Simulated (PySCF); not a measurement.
**C₃H₉GaO: NMR shifts at several levels of theory**

Aim: compute the NMR shifts of C₃H₉GaO (`CCC[O][GaH2]`) at several levels, and see how far they spread and what each costs.

The runs use PySCF 2.14.0, with density-fitted response routines of our own; the level of theory stands in each step. All values are computed, except where a source is named. Atoms are numbered from 0 throughout.

1 further run of the same task is left out (for a known fault of the program).

**1. The molecule as given**

14 atoms, charge 0, multiplicity 1; geometry from: GFN2-xTB. The atoms were then displaced at random by about 0.01 Å, so the start is not that level's minimum.

Bonds of the start (Å): C0–C1 1.50, C1–C2 1.52, C2–O3 1.46, O3–Ga4 1.68, C0–H5 1.11, C0–H6 1.10, C0–H7 1.09, C1–H8 1.11, C1–H9 1.09, C2–H10 1.10, C2–H11 1.08, Ga4–H12 1.58, Ga4–H13 1.52.

**2. Optimising the geometry at PBE0-D3(BJ)/def2-SVP**

The job: settings as JSON, then the geometry in Å.

```
{"job": {"xc": "PBE0", "basis": "def2-SVP", "d3": "d3bj", "grid": 1, "shake": 0.01, "kind": "geom"}, "charge": 0, "multiplicity": 1}
C     -1.379530     0.742400    -0.028210
C     -1.028360    -0.709790     0.048140
C      0.121250    -1.059300    -0.885420
O      1.379520    -0.423310    -0.508480
Ga     2.287640     0.761580     0.257610
H     -1.712820     1.031960    -1.045490
H     -0.533530     1.390280     0.240840
H     -2.202330     0.996950     0.643490
H     -0.731010    -0.948600     1.093670
H     -1.881320    -1.327260    -0.214740
H      0.302010    -2.143650    -0.843270
H     -0.101440    -0.766590    -1.898320
H      1.717670     2.060840     0.956160
H      3.755110     0.379400     0.171290
```

The run is started by

```bash
OMP_NUM_THREADS=1 python probes_run.py task.json out
```

This one command runs all jobs of the session in turn.

Log:

```text
step   0  E = -2118.93662256  max force = 0.061796
step   1  E = -2118.94601616  max force = 0.017024
step   2  E = -2118.94802028  max force = 0.007873
step   3  E = -2118.94857340  max force = 0.003956
step   4  E = -2118.94884764  max force = 0.005174
step   5  E = -2118.94942447  max force = 0.007074
step   6  E = -2118.94984301  max force = 0.003654
step   7  E = -2118.95034119  max force = 0.003078
step   8  E = -2118.95058486  max force = 0.003654
step   9  E = -2118.95084977  max force = 0.002152
step  10  E = -2118.95121386  max force = 0.002607
step  11  E = -2118.95136194  max force = 0.002050
step  12  E = -2118.95158778  max force = 0.001426
step  13  E = -2118.95170814  max force = 0.000754
step  14  E = -2118.95225316  max force = 0.003573
step  15  E = -2118.95244101  max force = 0.004190
step  16  E = -2118.95277935  max force = 0.003638
step  17  E = -2118.95309235  max force = 0.001680
step  18  E = -2118.95334782  max force = 0.001888
step  19  E = -2118.95366295  max force = 0.003397
step  20  E = -2118.95378125  max force = 0.002163
step  21  E = -2118.95383096  max force = 0.000795
step  22  E = -2118.95384914  max force = 0.000309
step  23  E = -2118.95384853  max force = 0.000240
optimisation converged
```

It took 2.9 min on 1 thread of Arm Neoverse V1, shared host; peak memory 0.52 GiB.

Along the way:

```csv
step,energy from step 0 (eV),largest force component (eV/Å)
0,0.0000,3.1777
1,-0.2556,0.8754
2,-0.3101,0.4048
3,-0.3252,0.2034
4,-0.3327,0.2661
5,-0.3484,0.3638
6,-0.3597,0.1879
7,-0.3733,0.1583
8,-0.3799,0.1879
9,-0.3871,0.1107
10,-0.3970,0.1341
11,-0.4011,0.1054
12,-0.4072,0.0733
13,-0.4105,0.0388
14,-0.4253,0.1837
15,-0.4304,0.2155
16,-0.4396,0.1871
17,-0.4482,0.0864
18,-0.4551,0.0971
19,-0.4637,0.1747
20,-0.4669,0.1112
21,-0.4683,0.0409
22,-0.4688,0.0159
23,-0.4687,0.0123
```

Close pairs (by a distance rule), those that changed most:

```csv
bond,before (Å),after (Å),change (Å)
O3–Ga4,1.678,1.785,+0.107
C2–O3,1.459,1.400,-0.059
Ga4–H13,1.519,1.557,+0.038
C2–H11,1.078,1.107,+0.029
C0–C1,1.496,1.519,+0.023
C1–H9,1.085,1.104,+0.019
Ga4–H12,1.581,1.567,-0.014
C2–H10,1.100,1.109,+0.009
```

The end geometry stands in the next job.

```csv
at the end point,value
point group (found at 0.08 Å tolerance),C1
"rotational constants (GHz, main isotopes)","9.131, 1.268, 1.220"
dipole moment (D),1.05
```

**3. Shielding tensors: PBE0/pcSseg-1**

The job: settings as JSON, then the geometry in Å.

```
{"job": {"kind": "nmr", "xc": "PBE0", "basis": "pcSseg-1", "pop": false}, "charge": 0, "multiplicity": 1}
C     -1.727828     0.852276    -0.222682
C     -1.023300    -0.439075     0.157778
C      0.178333    -0.753924    -0.720412
O      1.124410     0.278082    -0.695345
Ga     2.658729     0.255748     0.216692
H     -2.137012     0.794844    -1.244391
H     -1.025626     1.698211    -0.196115
H     -2.562056     1.074243     0.459855
H     -0.682534    -0.387315     1.208058
H     -1.723901    -1.290574     0.103628
H      0.615936    -1.722294    -0.402423
H     -0.159911    -0.886790    -1.766169
H      2.986382    -1.074990     0.976376
H      3.466555     1.582609     0.110888
```

Level: GIAO PBE0/pcSseg-1 NMR shielding, non-relativistic, gas phase.

Log:

```text
coarse grid: 50384 points
cycle   1  E = -2118.9336613595  dE = -2.389e-01  |g| = 1.205e+00  |ddm| = 3.220e+00
cycle   2  E = -2118.1927737425  dE =  7.409e-01  |g| = 2.228e+00  |ddm| = 2.136e+00
cycle   3  E = -2119.0694957583  dE = -8.767e-01  |g| = 4.659e-01  |ddm| = 1.833e+00
cycle   4  E = -2119.1083106816  dE = -3.881e-02  |g| = 9.884e-02  |ddm| = 3.455e-01
cycle   5  E = -2119.1093788399  dE = -1.068e-03  |g| = 2.236e-02  |ddm| = 8.435e-02
cycle   6  E = -2119.1094601684  dE = -8.133e-05  |g| = 8.559e-03  |ddm| = 2.165e-02
cycle   7  E = -2119.1094761511  dE = -1.598e-05  |g| = 1.292e-03  |ddm| = 6.261e-03
cycle   8  E = -2119.1094765458  dE = -3.947e-07  |g| = 2.275e-04  |ddm| = 1.348e-03
final grid: 106472 points
cycle   9  E = -2119.1094236645  dE = -4.209e-08  |g| = 3.024e-04  |ddm| = 1.221e-03
cycle  10  E = -2119.1094236399  dE =  2.462e-08  |g| = 4.869e-04  |ddm| = 5.538e-04
cycle  11  E = -2119.1094236813  dE = -4.143e-08  |g| = 6.161e-05  |ddm| = 3.448e-04
cycle  12  E = -2119.1094236820  dE = -7.249e-10  |g| = 1.281e-05  |ddm| = 5.206e-05
converged SCF energy = -2119.1094236820

GIAO shielding tensors (ppm)
atom      isotropic    diamagn.    paramagn.     s11        s22        s33       span
  0 C      172.587     246.347     -73.760    157.891    174.717    185.154     27.263
  1 C      150.178     248.045     -97.867    136.650    147.090    166.794     30.145
  2 C      111.908     242.562    -130.654     85.907     98.964    150.853     64.946
  3 O      168.110     401.239    -233.130    -54.401    209.308    349.423    403.824
  4 Ga    1325.823    2639.663   -1313.840   1225.930   1270.527   1481.012    255.082
  5 H       30.545      28.948       1.597     26.718     27.875     37.042     10.324
  6 H       29.573      29.965      -0.393     24.408     30.041     34.269      9.860
  7 H       30.314      28.417       1.897     25.893     27.688     37.361     11.468
  8 H       30.100      31.827      -1.727     26.154     29.528     34.618      8.464
  9 H       29.879      30.327      -0.448     25.294     28.501     35.843     10.549
 10 H       26.974      30.333      -3.359     22.027     28.051     30.844      8.817
 11 H       27.262      29.370      -2.108     22.635     26.707     32.445      9.809
 12 H       25.801      28.011      -2.211     20.202     21.231     35.969     15.766
 13 H       25.990      27.795      -1.805     20.343     20.675     36.952     16.609
```

Wall time 14 s (1 thread of Arm Neoverse V1, shared host); peak memory 0.87 GiB.

Shifts follow as δ = σ(reference) − σ, with reference shieldings (ppm) from runs at the same level and on the same kind of geometry: 1H TMS 31.27, 13C TMS 184.4, 17O H2O 334.6, 71Ga GaH4- 1710. The references are single molecules in the gas phase, so shifts against H2O, NH3, PH3, H3PO4 or CFCl3 are not on the usual liquid scales and can be off by tens of ppm. Shifts against hydride references such as AlH4− lie on their own scale. Atoms listed in one row are averaged.

```csv
atoms,environment,σ (ppm),δ (ppm)
C2,sp3 CH2 bonded to O,111.9,72.5
C1,sp3 CH2,150.2,34.2
C0,methyl carbon,172.6,11.8
"H12, H13",hydrogen on a Ga bonded to O,25.90,5.37
"H10, H11",hydrogen on an sp3 CH2 bonded to O,27.12,4.15
"H8, H9",hydrogen on an sp3 CH2,29.99,1.28
"H5, H6, H7",hydrogen on a methyl carbon,30.14,1.12
O3,"oxygen bonded to C, Ga",168.1,166.5
Ga4,"Ga bonded to O, 2 H",1326,384
```

**4. NMR shieldings: mPW1PW91/pcSseg-1**

The job, as its differences from that of step 3:

```diff
@@ -1,2 +1,2 @@
-{"job": {"kind": "nmr", "xc": "PBE0", "basis": "pcSseg-1", "pop": false}, "charge": 0, "multiplicity": 1}
+{"job": {"kind": "nmr", "xc": "mPW1PW91", "basis": "pcSseg-1", "pop": false}, "charge": 0, "multiplicity": 1}
 C     -1.727828     0.852276    -0.222682
```

With the program's defaults for keys left out, this is: GIAO mPW1PW91/pcSseg-1 NMR shielding, non-relativistic, gas phase.

Log:

```text
coarse grid: 50384 points
cycle   1  E = -2119.5293990193  dE = -2.368e-01  |g| = 1.203e+00  |ddm| = 3.221e+00
cycle   2  E = -2118.7688783778  dE =  7.605e-01  |g| = 2.246e+00  |ddm| = 2.152e+00
cycle   3  E = -2119.6681198617  dE = -8.992e-01  |g| = 4.598e-01  |ddm| = 1.844e+00
cycle   4  E = -2119.7058723096  dE = -3.775e-02  |g| = 1.021e-01  |ddm| = 3.422e-01
cycle   5  E = -2119.7070105124  dE = -1.138e-03  |g| = 2.243e-02  |ddm| = 8.545e-02
cycle   6  E = -2119.7070907649  dE = -8.025e-05  |g| = 8.673e-03  |ddm| = 2.159e-02
cycle   7  E = -2119.7071071650  dE = -1.640e-05  |g| = 1.312e-03  |ddm| = 6.320e-03
cycle   8  E = -2119.7071075731  dE = -4.080e-07  |g| = 2.346e-04  |ddm| = 1.365e-03
final grid: 106472 points
cycle   9  E = -2119.7070318963  dE = -4.521e-08  |g| = 3.050e-04  |ddm| = 1.245e-03
cycle  10  E = -2119.7070318693  dE =  2.697e-08  |g| = 5.039e-04  |ddm| = 5.629e-04
cycle  11  E = -2119.7070319133  dE = -4.400e-08  |g| = 5.795e-05  |ddm| = 3.496e-04
cycle  12  E = -2119.7070319140  dE = -6.535e-10  |g| = 1.275e-05  |ddm| = 4.968e-05
converged SCF energy = -2119.7070319140

GIAO shielding tensors (ppm)
atom      isotropic    diamagn.    paramagn.     s11        s22        s33       span
  0 C      171.549     246.331     -74.783    157.078    173.645    183.922     26.844
  1 C      149.527     248.173     -98.646    136.262    146.364    165.955     29.693
  2 C      111.257     242.608    -131.351     85.210     98.365    150.198     64.988
  3 O      170.073     401.460    -231.387    -49.891    212.114    347.995    397.886
  4 Ga    1322.560    2639.824   -1317.264   1222.596   1267.551   1477.533    254.936
  5 H       30.587      28.991       1.596     26.782     27.942     37.037     10.255
  6 H       29.625      30.048      -0.423     24.497     30.102     34.277      9.780
  7 H       30.369      28.454       1.916     25.984     27.754     37.369     11.385
  8 H       30.153      31.927      -1.774     26.234     29.592     34.633      8.399
  9 H       29.949      30.372      -0.424     25.390     28.569     35.887     10.496
 10 H       27.047      30.400      -3.352     22.106     28.111     30.925      8.819
 11 H       27.334      29.425      -2.091     22.721     26.780     32.501      9.780
 12 H       25.875      28.079      -2.204     20.292     21.296     36.036     15.744
 13 H       26.062      27.855      -1.792     20.419     20.752     37.016     16.597
```

Run time: 14 s. Hardware: 1 thread of Arm Neoverse V1, shared host; peak memory 0.87 GiB.

Key values: δ C2 72.3, C1 34.0, C0 12.0, O3 163.2, H12 5.35, H10 4.13 ppm (means over like atoms).

**5. Shielding tensors: WP04/pcSseg-1**

The job, as its differences from that of step 4:

```diff
@@ -1,2 +1,2 @@
-{"job": {"kind": "nmr", "xc": "mPW1PW91", "basis": "pcSseg-1", "pop": false}, "charge": 0, "multiplicity": 1}
+{"job": {"kind": "nmr", "xc": "WP04", "basis": "pcSseg-1", "pop": false}, "charge": 0, "multiplicity": 1}
 C     -1.727828     0.852276    -0.222682
```

Level: GIAO WP04/pcSseg-1 NMR shielding, non-relativistic, gas phase.

Log:

```text
coarse grid: 50384 points
cycle   1  E = -2134.6913103372  dE = -2.442e-01  |g| = 1.190e+00  |ddm| = 3.287e+00
cycle   2  E = -2132.3842364396  dE =  2.307e+00  |g| = 3.100e+00  |ddm| = 3.639e+00
cycle   3  E = -2134.9109330068  dE = -2.527e+00  |g| = 3.921e-01  |ddm| = 3.373e+00
cycle   4  E = -2134.9389575281  dE = -2.802e-02  |g| = 2.314e-01  |ddm| = 4.810e-01
cycle   5  E = -2134.9508206969  dE = -1.186e-02  |g| = 3.514e-02  |ddm| = 1.872e-01
cycle   6  E = -2134.9510909207  dE = -2.702e-04  |g| = 1.163e-02  |ddm| = 3.471e-02
cycle   7  E = -2134.9511144519  dE = -2.353e-05  |g| = 3.336e-03  |ddm| = 8.291e-03
cycle   8  E = -2134.9511169750  dE = -2.523e-06  |g| = 6.450e-04  |ddm| = 2.854e-03
final grid: 106472 points
cycle   9  E = -2134.9510286322  dE = -6.321e-08  |g| = 9.927e-04  |ddm| = 2.746e-03
cycle  10  E = -2134.9510281212  dE =  5.110e-07  |g| = 1.968e-03  |ddm| = 1.972e-03
cycle  11  E = -2134.9510288123  dE = -6.911e-07  |g| = 2.086e-04  |ddm| = 1.289e-03
cycle  12  E = -2134.9510288201  dE = -7.789e-09  |g| = 2.993e-05  |ddm| = 1.581e-04
cycle  13  E = -2134.9510288202  dE = -1.792e-10  |g| = 2.898e-06  |ddm| = 3.209e-05
converged SCF energy = -2134.9510288202

GIAO shielding tensors (ppm)
atom      isotropic    diamagn.    paramagn.     s11        s22        s33       span
  0 C      158.371     247.025     -88.654    145.249    159.208    170.656     25.407
  1 C      137.655     249.530    -111.875    126.767    133.000    153.197     26.430
  2 C       99.705     244.245    -144.540     72.466     87.468    139.183     66.716
  3 O      176.091     404.787    -228.696    -13.639    223.467    318.445    332.084
  4 Ga    1367.724    2644.978   -1277.255   1275.394   1304.266   1523.511    248.117
  5 H       30.790      29.349       1.441     27.293     28.411     36.667      9.374
  6 H       29.926      31.259      -1.332     25.195     30.461     34.123      8.928
  7 H       30.666      28.515       2.151     26.714     28.195     37.091     10.377
  8 H       30.437      33.083      -2.646     26.821     30.020     34.471      7.650
  9 H       30.295      30.442      -0.147     26.128     28.986     35.772      9.644
 10 H       27.572      30.974      -3.402     22.849     28.456     31.413      8.564
 11 H       27.798      29.933      -2.135     23.450     27.271     32.672      9.222
 12 H       26.842      29.127      -2.285     21.414     22.221     36.891     15.476
 13 H       27.013      28.809      -1.796     21.460     21.778     37.800     16.339
```

Run time: 14 s. Hardware: 1 thread of Arm Neoverse V1, shared host; peak memory 0.87 GiB.

Key values: δ C2 72.7, C1 34.8, C0 14.1, O3 141.5, H12 4.64, H10 3.88 ppm (means over like atoms).

**6. NMR shieldings: B97-2/pcSseg-1**

The job, as its differences from that of step 5:

```diff
@@ -1,2 +1,2 @@
-{"job": {"kind": "nmr", "xc": "WP04", "basis": "pcSseg-1", "pop": false}, "charge": 0, "multiplicity": 1}
+{"job": {"kind": "nmr", "xc": "B97-2", "basis": "pcSseg-1", "pop": false}, "charge": 0, "multiplicity": 1}
 C     -1.727828     0.852276    -0.222682
```

Method: GIAO B97-2/pcSseg-1 NMR shielding, non-relativistic, gas phase.

Log:

```text
coarse grid: 50384 points
cycle   1  E = -2119.8517767304  dE = -2.570e-01  |g| = 1.130e+00  |ddm| = 3.225e+00
cycle   2  E = -2118.9473033000  dE =  9.045e-01  |g| = 2.311e+00  |ddm| = 2.279e+00
cycle   3  E = -2119.9852993317  dE = -1.038e+00  |g| = 4.393e-01  |ddm| = 1.987e+00
cycle   4  E = -2120.0205456727  dE = -3.525e-02  |g| = 1.178e-01  |ddm| = 3.550e-01
cycle   5  E = -2120.0221246056  dE = -1.579e-03  |g| = 2.391e-02  |ddm| = 9.404e-02
cycle   6  E = -2120.0222122897  dE = -8.768e-05  |g| = 9.595e-03  |ddm| = 2.328e-02
cycle   7  E = -2120.0222319628  dE = -1.967e-05  |g| = 1.572e-03  |ddm| = 6.949e-03
cycle   8  E = -2120.0222325508  dE = -5.880e-07  |g| = 2.459e-04  |ddm| = 1.539e-03
final grid: 106472 points
cycle   9  E = -2120.0221610290  dE = -6.834e-08  |g| = 2.883e-04  |ddm| = 1.489e-03
cycle  10  E = -2120.0221610179  dE =  1.111e-08  |g| = 3.958e-04  |ddm| = 4.988e-04
cycle  11  E = -2120.0221610441  dE = -2.624e-08  |g| = 6.505e-05  |ddm| = 2.867e-04
cycle  12  E = -2120.0221610449  dE = -7.858e-10  |g| = 1.786e-05  |ddm| = 5.911e-05
converged SCF energy = -2120.0221610449

GIAO shielding tensors (ppm)
atom      isotropic    diamagn.    paramagn.     s11        s22        s33       span
  0 C      171.249     246.224     -74.975    156.983    173.102    183.662     26.679
  1 C      149.466     248.114     -98.649    136.680    146.137    165.580     28.899
  2 C      111.881     242.659    -130.778     86.016     99.256    150.372     64.357
  3 O      170.584     401.634    -231.049    -44.377    212.469    343.661    388.038
  4 Ga    1338.567    2640.647   -1302.080   1243.921   1279.884   1491.898    247.977
  5 H       30.634      29.060       1.574     26.886     28.019     36.996     10.110
  6 H       29.677      30.215      -0.538     24.605     30.169     34.255      9.650
  7 H       30.417      28.489       1.928     26.093     27.840     37.318     11.225
  8 H       30.206      32.066      -1.860     26.335     29.664     34.620      8.285
  9 H       29.983      30.383      -0.400     25.496     28.622     35.832     10.336
 10 H       27.097      30.457      -3.360     22.182     28.141     30.969      8.787
 11 H       27.385      29.492      -2.107     22.799     26.834     32.521      9.722
 12 H       25.988      28.225      -2.236     20.421     21.421     36.124     15.704
 13 H       26.180      27.998      -1.817     20.560     20.886     37.095     16.536
```

Wall time 13 s (1 thread of Arm Neoverse V1, shared host); peak memory 0.87 GiB.

This run: δ C2 71.8, C1 34.2, C0 12.4, O3 161.0, H12 5.29, H10 4.13 ppm (means over like atoms).

**7. Shielding tensors: BHandHLYP/pcSseg-1**

The job, as its differences from that of step 6:

```diff
@@ -1,2 +1,2 @@
-{"job": {"kind": "nmr", "xc": "B97-2", "basis": "pcSseg-1", "pop": false}, "charge": 0, "multiplicity": 1}
+{"job": {"kind": "nmr", "xc": "BHandHLYP", "basis": "pcSseg-1", "pop": false}, "charge": 0, "multiplicity": 1}
 C     -1.727828     0.852276    -0.222682
```

Method: GIAO BHandHLYP/pcSseg-1 NMR shielding, non-relativistic, gas phase.

Log:

```text
coarse grid: 50384 points
cycle   1  E = -2119.3076970091  dE = -2.019e-01  |g| = 1.007e+00  |ddm| = 3.172e+00
cycle   2  E = -2119.1601154803  dE =  1.476e-01  |g| = 1.329e+00  |ddm| = 1.347e+00
cycle   3  E = -2119.4364627182  dE = -2.763e-01  |g| = 1.804e-01  |ddm| = 9.557e-01
cycle   4  E = -2119.4418604180  dE = -5.398e-03  |g| = 6.162e-02  |ddm| = 1.368e-01
cycle   5  E = -2119.4422923179  dE = -4.319e-04  |g| = 7.173e-03  |ddm| = 3.839e-02
cycle   6  E = -2119.4423000746  dE = -7.757e-06  |g| = 2.836e-03  |ddm| = 6.646e-03
final grid: 106472 points
cycle   7  E = -2119.4422410195  dE = -7.263e-07  |g| = 2.476e-03  |ddm| = 3.786e-03
cycle   8  E = -2119.4422412997  dE = -2.803e-07  |g| = 2.285e-03  |ddm| = 3.156e-03
cycle   9  E = -2119.4422424242  dE = -1.124e-06  |g| = 1.285e-04  |ddm| = 1.504e-03
cycle  10  E = -2119.4422424271  dE = -2.890e-09  |g| = 5.107e-05  |ddm| = 9.094e-05
cycle  11  E = -2119.4422424282  dE = -1.056e-09  |g| = 1.887e-05  |ddm| = 9.549e-05
cycle  12  E = -2119.4422424282  dE = -6.276e-11  |g| = 2.443e-06  |ddm| = 1.233e-05
converged SCF energy = -2119.4422424282

GIAO shielding tensors (ppm)
atom      isotropic    diamagn.    paramagn.     s11        s22        s33       span
  0 C      171.822     245.220     -73.398    157.593    173.847    184.024     26.431
  1 C      150.254     246.934     -96.680    136.835    147.375    166.552     29.717
  2 C      113.797     241.249    -127.452     89.178    101.333    150.880     61.702
  3 O      194.586     402.563    -207.977     -7.914    232.016    359.658    367.572
  4 Ga    1392.965    2639.430   -1246.465   1285.988   1332.879   1560.028    274.040
  5 H       30.668      29.027       1.641     26.813     28.021     37.170     10.357
  6 H       29.722      30.095      -0.373     24.543     30.205     34.419      9.876
  7 H       30.468      28.487       1.981     26.038     27.808     37.559     11.521
  8 H       30.323      31.981      -1.658     26.374     29.766     34.830      8.456
  9 H       30.164      30.384      -0.220     25.568     28.733     36.190     10.622
 10 H       27.417      30.527      -3.110     22.432     28.404     31.416      8.984
 11 H       27.611      29.520      -1.909     22.998     26.967     32.868      9.870
 12 H       26.292      28.257      -1.965     20.819     21.634     36.423     15.604
 13 H       26.431      28.012      -1.581     20.749     21.088     37.456     16.707
```

Wall time 14 s (1 thread of Arm Neoverse V1, shared host); peak memory 0.87 GiB.

Key values: δ C2 70.2, C1 33.7, C0 12.2, O3 140.2, H12 5.08, H10 3.93 ppm (means over like atoms).

(Part 1 of 2 ends here.)
